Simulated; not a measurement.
# C4H8B2: two geometries relaxed, part 2 of 2

Aim: relax the geometries before and after the shift of H9 from C5 to B4, and see whether they are two minima and how far apart in energy. SMILES of the start: C#CBB(C)C.

RKS PBE0-D4/def2-SVP.

### Step 5. More of the same log: end point B relaxed

The log, continued:

```text
relax step  14: F+E_penalty+E_count = -5617.65138196 eV  Δ(F+E_penalty+E_count) = -2.526e-2 eV  max|allowed force component| = 2.540e-1 eV/Å  Δτ_max = 0.1976 Å  (30 SCF iters, accepted)
these checks for a lower state are left out or cut short: starts, cluster_reference, orbital_swaps, neighbouring_geometries, increment
1428 factors; integrals over basis functions are off by at most 6.6e-4 eV
mean field -5617.44447038 eV, -206.4372766457 hartree, gradient 2.1e-5 eV, S^2 0.000000; 0 other end points of the search recorded, 0 dependent functions left out
the calculation of the forces begins
reference -5617.44450129 eV, -206.4372777817 hartree; 21, 21 occupied and 103, 103 virtual orbitals, 1428 factors
relax step  15: F+E_penalty+E_count = -5617.66444771 eV  Δ(F+E_penalty+E_count) = -1.307e-2 eV  max|allowed force component| = 2.482e-1 eV/Å  Δτ_max = 0.1950 Å  (32 SCF iters, accepted)
these checks for a lower state are left out or cut short: starts, cluster_reference, orbital_swaps, neighbouring_geometries, increment
1428 factors; integrals over basis functions are off by at most 6.6e-4 eV
mean field -5617.45128001 eV, -206.4375268951 hartree, gradient 2.5e-5 eV, S^2 0.000000; 0 other end points of the search recorded, 0 dependent functions left out
the calculation of the forces begins
reference -5617.45131094 eV, -206.4375280316 hartree; 21, 21 occupied and 103, 103 virtual orbitals, 1428 factors
relax step  16: F+E_penalty+E_count = -5617.67141781 eV  Δ(F+E_penalty+E_count) = -6.970e-3 eV  max|allowed force component| = 9.282e-1 eV/Å  Δτ_max = 0.1184 Å  (30 SCF iters, accepted)
these checks for a lower state are left out or cut short: starts, cluster_reference, orbital_swaps, neighbouring_geometries, increment
1428 factors; integrals over basis functions are off by at most 6.3e-4 eV
mean field evaluation 128: about -5617.4586 eV, gradient 6.6e-4 eV
mean field -5617.45859492 eV, -206.4377957130 hartree, gradient 2.2e-5 eV, S^2 0.000000; 0 other end points of the search recorded, 0 dependent functions left out
the calculation of the forces begins
reference -5617.45862585 eV, -206.4377968499 hartree; 21, 21 occupied and 103, 103 virtual orbitals, 1428 factors
relax step  17: F+E_penalty+E_count = -5617.67876132 eV  Δ(F+E_penalty+E_count) = -7.344e-3 eV  max|allowed force component| = 2.172e-1 eV/Å  Δτ_max = 0.0565 Å  (31 SCF iters, accepted)
these checks for a lower state are left out or cut short: starts, cluster_reference, orbital_swaps, neighbouring_geometries, increment
1428 factors; integrals over basis functions are off by at most 6.1e-4 eV
mean field -5617.46388989 eV, -206.4379902995 hartree, gradient 2.3e-5 eV, S^2 0.000000; 0 other end points of the search recorded, 0 dependent functions left out
the calculation of the forces begins
reference -5617.46392089 eV, -206.4379914389 hartree; 21, 21 occupied and 103, 103 virtual orbitals, 1428 factors
relax step  18: F+E_penalty+E_count = -5617.68402978 eV  Δ(F+E_penalty+E_count) = -5.268e-3 eV  max|allowed force component| = 3.182e-2 eV/Å  Δτ_max = 0.0685 Å  (30 SCF iters, accepted)
these checks for a lower state are left out or cut short: starts, cluster_reference, orbital_swaps, neighbouring_geometries, increment
1428 factors; integrals over basis functions are off by at most 6.2e-4 eV
mean field -5617.46473881 eV, -206.4380214970 hartree, gradient 2.2e-5 eV, S^2 0.000000; 0 other end points of the search recorded, 0 dependent functions left out
the calculation of the forces begins
reference -5617.46476983 eV, -206.4380226368 hartree; 21, 21 occupied and 103, 103 virtual orbitals, 1428 factors
relax step  19: F+E_penalty+E_count = -5617.68489773 eV  Δ(F+E_penalty+E_count) = -8.679e-4 eV  max|allowed force component| = 2.130e-2 eV/Å  Δτ_max = 0.0452 Å  (32 SCF iters, accepted)
these checks for a lower state are left out or cut short: starts, cluster_reference, orbital_swaps, neighbouring_geometries, increment
1428 factors; integrals over basis functions are off by at most 6.3e-4 eV
mean field -5617.46525156 eV, -206.4380403401 hartree, gradient 2.1e-5 eV, S^2 0.000000; 0 other end points of the search recorded, 0 dependent functions left out
the calculation of the forces begins
reference -5617.46528259 eV, -206.4380414805 hartree; 21, 21 occupied and 103, 103 virtual orbitals, 1428 factors
relax step  20: F+E_penalty+E_count = -5617.68537936 eV  Δ(F+E_penalty+E_count) = -4.816e-4 eV  max|allowed force component| = 2.781e-2 eV/Å  Δτ_max = 0.0636 Å  (30 SCF iters, accepted)
these checks for a lower state are left out or cut short: starts, cluster_reference, orbital_swaps, neighbouring_geometries, increment
1428 factors; integrals over basis functions are off by at most 6.3e-4 eV
mean field -5617.46523258 eV, -206.4380396426 hartree, gradient 2.2e-5 eV, S^2 0.000000; 0 other end points of the search recorded, 0 dependent functions left out
the calculation of the forces begins
reference -5617.46526360 eV, -206.4380407825 hartree; 21, 21 occupied and 103, 103 virtual orbitals, 1428 factors
relax step  21: F+E_penalty+E_count = -5617.68543767 eV  Δ(F+E_penalty+E_count) = -5.831e-5 eV  max|allowed force component| = 4.624e-2 eV/Å  Δτ_max = 0.0157 Å  (24 SCF iters, accepted)
these checks for a lower state are left out or cut short: starts, cluster_reference, orbital_swaps, neighbouring_geometries, increment
1428 factors; integrals over basis functions are off by at most 6.3e-4 eV
mean field evaluation 160: about -5617.4652 eV, gradient 9.3e-5 eV
mean field -5617.46523247 eV, -206.4380396385 hartree, gradient 1.3e-5 eV, S^2 0.000000; 0 other end points of the search recorded, 0 dependent functions left out
the calculation of the forces begins
reference -5617.46526349 eV, -206.4380407785 hartree; 21, 21 occupied and 103, 103 virtual orbitals, 1428 factors
relax step  22: F+E_penalty+E_count = -5617.68549592 eV  Δ(F+E_penalty+E_count) = -5.825e-5 eV  max|allowed force component| = 1.902e-2 eV/Å  Δτ_max = 0.0043 Å  (25 SCF iters, accepted)
1428 factors; integrals over basis functions are off by at most 6.3e-4 eV
mean field -5617.46523247 eV, -206.4380396385 hartree, gradient 1.3e-5 eV, S^2 0.000000; 1 other end points of the search recorded, 0 dependent functions left out
the calculation of the forces begins
reference -5617.46526349 eV, -206.4380407785 hartree; 21, 21 occupied and 103, 103 virtual orbitals, 1428 factors
Total energy: -5617.68552694 eV, -206.4461353111 hartree
Atom 0 at    -1.451154     2.809559     0.809873 Å, force     0.004550    -0.019019    -0.003741 eV/Å
Atom 1 at    -1.372070     1.593889     0.713868 Å, force    -0.007260     0.007062     0.004435 eV/Å
Atom 2 at    -1.226510     0.094829     0.578436 Å, force    -0.000576    -0.002658    -0.002210 eV/Å
Atom 3 at     0.191001    -0.605264     0.003937 Å, force    -0.003791     0.000933    -0.000513 eV/Å
Atom 4 at     0.422109    -0.769143    -1.544976 Å, force     0.003673     0.000676     0.005425 eV/Å
Atom 5 at     1.297398    -1.109831     1.004520 Å, force     0.002076    -0.001629    -0.002814 eV/Å
Atom 6 at    -1.532200     3.878026     0.898471 Å, force    -0.000674     0.010131     0.001051 eV/Å
Atom 7 at    -2.174843    -0.594329     0.898267 Å, force     0.002637     0.004743    -0.000344 eV/Å
Atom 8 at     0.928323     0.172516    -1.840103 Å, force    -0.001497     0.000563    -0.000890 eV/Å
Atom 9 at    -0.484279    -0.835916    -2.164333 Å, force    -0.001580     0.000683    -0.000929 eV/Å
Atom 10 at     1.113237    -1.586500    -1.806604 Å, force     0.001198    -0.002102    -0.002043 eV/Å
Atom 11 at     1.032728    -2.168593     1.200507 Å, force    -0.001501    -0.002133     0.000093 eV/Å
Atom 12 at     2.309144    -1.123682     0.567886 Å, force     0.002005     0.000901     0.000682 eV/Å
Atom 13 at     1.323127    -0.610871     1.984301 Å, force     0.000738     0.001848     0.001799 eV/Å
Dipole moment:     0.138992     0.064896    -0.049634 e Å
```

Run time: 67 s. Hardware: 2 threads of Arm Neoverse V2, shared host; peak memory 0.29 GiB.

The steps of the relaxation:

| step | energy from step 1 (eV) | largest force component (eV/Å) |
| --- | --- | --- |
| 1 | 0.0000 | 9.1354 |
| 2 | -2.1343 | 2.4188 |
| 3 | -3.0829 | 2.0619 |
| 4 | -3.7522 | 1.4233 |
| 5 | -4.0082 | 0.7792 |
| 6 | -4.1488 | 0.4082 |
| 7 | -4.2508 | 0.4172 |
| 8 | -4.2951 | 0.6907 |
| 9 | -4.3463 | 0.4021 |
| 10 | -4.3794 | 0.6220 |
| 11 | -4.4287 | 0.2849 |
| 12 | -4.4606 | 0.3749 |
| 13 | -4.5105 | 0.1833 |
| 14 | -4.5357 | 0.2540 |
| 15 | -4.5488 | 0.2482 |
| 16 | -4.5558 | 0.9282 |
| 17 | -4.5631 | 0.2172 |
| 18 | -4.5684 | 0.0318 |
| 19 | -4.5692 | 0.0213 |
| 20 | -4.5697 | 0.0278 |
| 21 | -4.5698 | 0.0462 |
| 22 | -4.5698 | 0.0190 |

Step 1 is the start.

After: Bond lengths: C1–C2 1.222 Å, C2–B3 1.512 Å, B3–B4 1.682 Å, B4–C5 1.575 Å, B4–C6 1.575 Å, C1–H7 1.075 Å, B3–H8 1.215 Å, C5–H9 1.109 Å, C5–H10 1.100 Å, C5–H11 1.102 Å, C6–H12 1.109 Å, C6–H13 1.102 Å, C6–H14 1.100 Å. Angles (14 of 20 angles, heavy atoms first): C1–C2–B3 178.1°, C2–B3–B4 121.6°, B3–B4–C5 120.2°, B3–B4–C6 120.6°, C5–B4–C6 119.2°, C2–C1–H7 179.3°, C2–B3–H8 117.6°, B4–B3–H8 120.8°, B4–C5–H9 103.9°, B4–C5–H10 116.1°, B4–C5–H11 113.8°, B4–C6–H12 104.5°, B4–C6–H13 113.4°, B4–C6–H14 115.9°.

Pairs that crossed the distance rule for bonds on the way: came closer C5–H9; moved apart B4–H9.

### Step 6. What came out

The summary covers parts 1 to 2.

| quantity | value |
| --- | --- |
| end A | 18 moves, 0.984 eV lower |
| end B | 21 moves, 4.570 eV lower |
| largest difference between the ends | 0.01 Å |
| end B relative to end A | +0.000 eV |

In words: The two relaxations end at one structure, within 0.01 Å: no second minimum was found from this start, which doesn't rule one out.
